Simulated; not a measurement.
# GaSiGeH5O: geometry optimisation

Aim: relax GaSiGeH5O at this level.

The runs use an electronic-structure code; RKS PBE-D4/def2-SVP.

## 1. Where the work starts


Atoms are counted from 1 here; the program's logs count them from 0.

Bond lengths: Si1–Ge4 2.399 Å, Si1–H5 1.506 Å, Si1–H6 1.508 Å, Si1–H7 1.506 Å, Ga2–O3 1.816 Å, O3–Ge4 1.793 Å, Ge4–H8 1.559 Å, Ge4–H9 1.559 Å. Angles: Ge4–Si1–H5 109.4°, Ge4–Si1–H6 111.5°, Ge4–Si1–H7 109.4°, H5–Si1–H6 108.9°, H5–Si1–H7 108.8°, H6–Si1–H7 108.8°, Ga2–O3–Ge4 175.8°, Si1–Ge4–O3 107.2°, Si1–Ge4–H8 111.9°, Si1–Ge4–H9 112.0°, O3–Ge4–H8 108.5°, O3–Ge4–H9 108.3°, H8–Ge4–H9 108.8°.

As a file:

| atom | x (Å) | y (Å) | z (Å) |
| --- | --- | --- | --- |
| Si1 | -0.87258 | 0.82237 | 0.91333 |
| Ga2 | 2.53896 | 0.53522 | -2.50006 |
| O3 | 1.39869 | -0.28902 | -1.35175 |
| Ge4 | 0.19255 | -0.99844 | -0.23008 |
| H5 | -1.50256 | 1.74614 | -0.09578 |
| H6 | -1.93953 | 0.33233 | 1.86029 |
| H7 | 0.15768 | 1.59173 | 1.69753 |
| H8 | -0.82406 | -1.83655 | -1.06403 |
| H9 | 0.93925 | -1.94998 | 0.75346 |

## 2. Relaxation

input.yaml reads:

```yaml
crystal:
  periodic: [false, false, false]
  atoms:
    - { symbol: Si, position_ang: [-0.872577, 0.822369, 0.913325] }
    - { symbol: Ga, position_ang: [2.53896, 0.535222, -2.500064] }
    - { symbol: O, position_ang: [1.398692, -0.28902, -1.351752] }
    - { symbol: Ge, position_ang: [0.192547, -0.998443, -0.230081] }
    - { symbol: H, position_ang: [-1.502555, 1.746143, -0.09578] }
    - { symbol: H, position_ang: [-1.939532, 0.332334, 1.860286] }
    - { symbol: H, position_ang: [0.157677, 1.591726, 1.697528] }
    - { symbol: H, position_ang: [-0.824061, -1.836549, -1.064026] }
    - { symbol: H, position_ang: [0.939249, -1.949982, 0.753463] }
basis:
  gaussian: { orbitals: def2-SVP }
hamiltonian:
  xc: pbe
  dispersion: d4
output:
  forces: true
relax:
  f_tol: 0.003
  max_steps: 120
```

The run is started by

```console
> dft run input.yaml --threads 1 --pin off --max-ram 2560MiB --backend cpu --events-out ev --progress --plain --runs-dir out
```

What it wrote, cut to the lines that bear on the results:

```text
Warning: RAYON_NUM_THREADS=1 ignored (pool sized by the plan → 1); use --threads N
[...]
Functional definition: PBE
[...]
1335 factors; their error is unknown
[...]
mean field -118862.80180182 eV, -4368.1273981160 hartree, gradient 1.1e-5 eV, S^2 0.000000; 0 other end points of the search recorded, 0 dependent functions left out
[...]
reference -118862.80184485 eV, -4368.1273996975 hartree; 45, 45 occupied and 76, 76 virtual orbitals, 1335 factors
relax step   1: F+E_penalty+E_count = -118863.03330498 eV  Δ(F+E_penalty+E_count) = +0.000e0 eV  max|allowed force component| = 2.816e-2 eV/Å  Δτ_max = 0.0000 Å  (29 SCF iters, accepted)
[...]
relax step   3: F+E_penalty+E_count = -118863.03345462 eV  Δ(F+E_penalty+E_count) = -9.172e-5 eV  max|allowed force component| = 1.295e-2 eV/Å  Δτ_max = 0.0044 Å  (22 SCF iters, accepted)
[...]
relax step   5: F+E_penalty+E_count = -118863.03360893 eV  Δ(F+E_penalty+E_count) = -7.696e-5 eV  max|allowed force component| = 5.770e-3 eV/Å  Δτ_max = 0.0352 Å  (29 SCF iters, accepted)
[...]
relax step   7: F+E_penalty+E_count = -118863.03362343 eV  Δ(F+E_penalty+E_count) = -5.900e-6 eV  max|allowed force component| = 3.534e-3 eV/Å  Δτ_max = 0.0055 Å  (23 SCF iters, accepted)
[...]
relax step   9: F+E_penalty+E_count = -118863.03363388 eV  Δ(F+E_penalty+E_count) = -5.766e-6 eV  max|allowed force component| = 4.458e-3 eV/Å  Δτ_max = 0.0037 Å  (29 SCF iters, accepted)
[...]
relax step  10: F+E_penalty+E_count = -118863.03363834 eV  Δ(F+E_penalty+E_count) = -4.462e-6 eV  max|allowed force component| = 4.033e-3 eV/Å  Δτ_max = 0.0033 Å  (23 SCF iters, accepted)
[...]
relax step  11: F+E_penalty+E_count = -118863.03363972 eV  Δ(F+E_penalty+E_count) = -1.384e-6 eV  max|allowed force component| = 2.595e-3 eV/Å  Δτ_max = 0.0011 Å  (19 SCF iters, accepted)
1335 factors; their error is unknown
[...]
mean field -118862.80159959 eV, -4368.1273906844 hartree, gradient 4.2e-5 eV, S^2 0.000000; 1 other end points of the search recorded, 0 dependent functions left out
[...]
reference -118862.80164253 eV, -4368.1273922621 hartree; 45, 45 occupied and 76, 76 virtual orbitals, 1335 factors
Total energy: -118863.03368265 eV, -4368.1359195795 hartree
Atom 0 at    -0.867501     0.822329     0.906574 Å, force    -0.000194     0.000143     0.000989 eV/Å
Atom 1 at     2.561994     0.561664    -2.445353 Å, force    -0.001586    -0.000770     0.001388 eV/Å
Atom 2 at     1.388011    -0.301441    -1.363131 Å, force     0.002494     0.000679    -0.002595 eV/Å
Atom 3 at     0.182338    -1.006818    -0.236787 Å, force     0.000039     0.000232     0.001010 eV/Å
Atom 4 at    -1.533623     1.727831    -0.094832 Å, force     0.000391    -0.000311     0.000499 eV/Å
Atom 5 at    -1.904364     0.338368     1.887146 Å, force     0.000037     0.000273    -0.000479 eV/Å
Atom 6 at     0.172512     1.614183     1.653506 Å, force    -0.000612    -0.000674    -0.000852 eV/Å
Atom 7 at    -0.838409    -1.840816    -1.069373 Å, force    -0.000287     0.000102    -0.000053 eV/Å
Atom 8 at     0.927443    -1.961500     0.745149 Å, force    -0.000282     0.000325     0.000092 eV/Å
Dipole moment:     0.019825     0.015421    -0.017948 e Å
```

It took 50 s on 1 thread of Arm Neoverse V2, shared host; peak memory 0.17 GiB.

Relaxation path:

| step | energy from step 1 (eV) | largest force component (eV/Å) |
| --- | --- | --- |
| 1 | 0.0000 | 0.0282 |
| 2 | -0.0001 | 0.0247 |
| 3 | -0.0001 | 0.0129 |
| 4 | -0.0002 | 0.0022 |
| 5 | -0.0003 | 0.0058 |
| 6 | -0.0003 | 0.0024 |
| 7 | -0.0003 | 0.0035 |
| 8 | -0.0003 | 0.0057 |
| 9 | -0.0003 | 0.0045 |
| 10 | -0.0003 | 0.0040 |
| 11 | -0.0003 | 0.0026 |

Bond lengths before and after, largest changes first:

| bond | before (Å) | after (Å) | change (Å) |
| --- | --- | --- | --- |
| Si1–H6 | 1.508 | 1.507 | -0.001 |
| Ga2–O3 | 1.816 | 1.815 | -0.001 |
| O3–Ge4 | 1.793 | 1.794 | +0.001 |
| Si1–H5 | 1.506 | 1.505 | -0.001 |
| Si1–H7 | 1.506 | 1.506 | -0.001 |
| Si1–Ge4 | 2.399 | 2.399 | -0.000 |
| Ge4–H8 | 1.559 | 1.559 | -0.000 |
| Ge4–H9 | 1.559 | 1.559 | +0.000 |

## 3. Results

```
             quantity      value
        energy gained  0.0003 eV
root mean square move    0.036 Å
        dipole moment     0.15 D
```

What this shows: Bond lengths: Si1–Ge4 2.399 Å, Si1–H5 1.505 Å, Si1–H6 1.507 Å, Si1–H7 1.506 Å, Ga2–O3 1.815 Å, O3–Ge4 1.794 Å, Ge4–H8 1.559 Å, Ge4–H9 1.559 Å. Angles: Ge4–Si1–H5 109.6°, Ge4–Si1–H6 111.5°, Ge4–Si1–H7 109.6°, H5–Si1–H6 108.8°, H5–Si1–H7 108.6°, H6–Si1–H7 108.7°, Ga2–O3–Ge4 174.7°, Si1–Ge4–O3 107.1°, Si1–Ge4–H8 112.1°, Si1–Ge4–H9 112.1°, O3–Ge4–H8 108.4°, O3–Ge4–H9 108.4°, H8–Ge4–H9 108.8°. No frequencies were computed here.
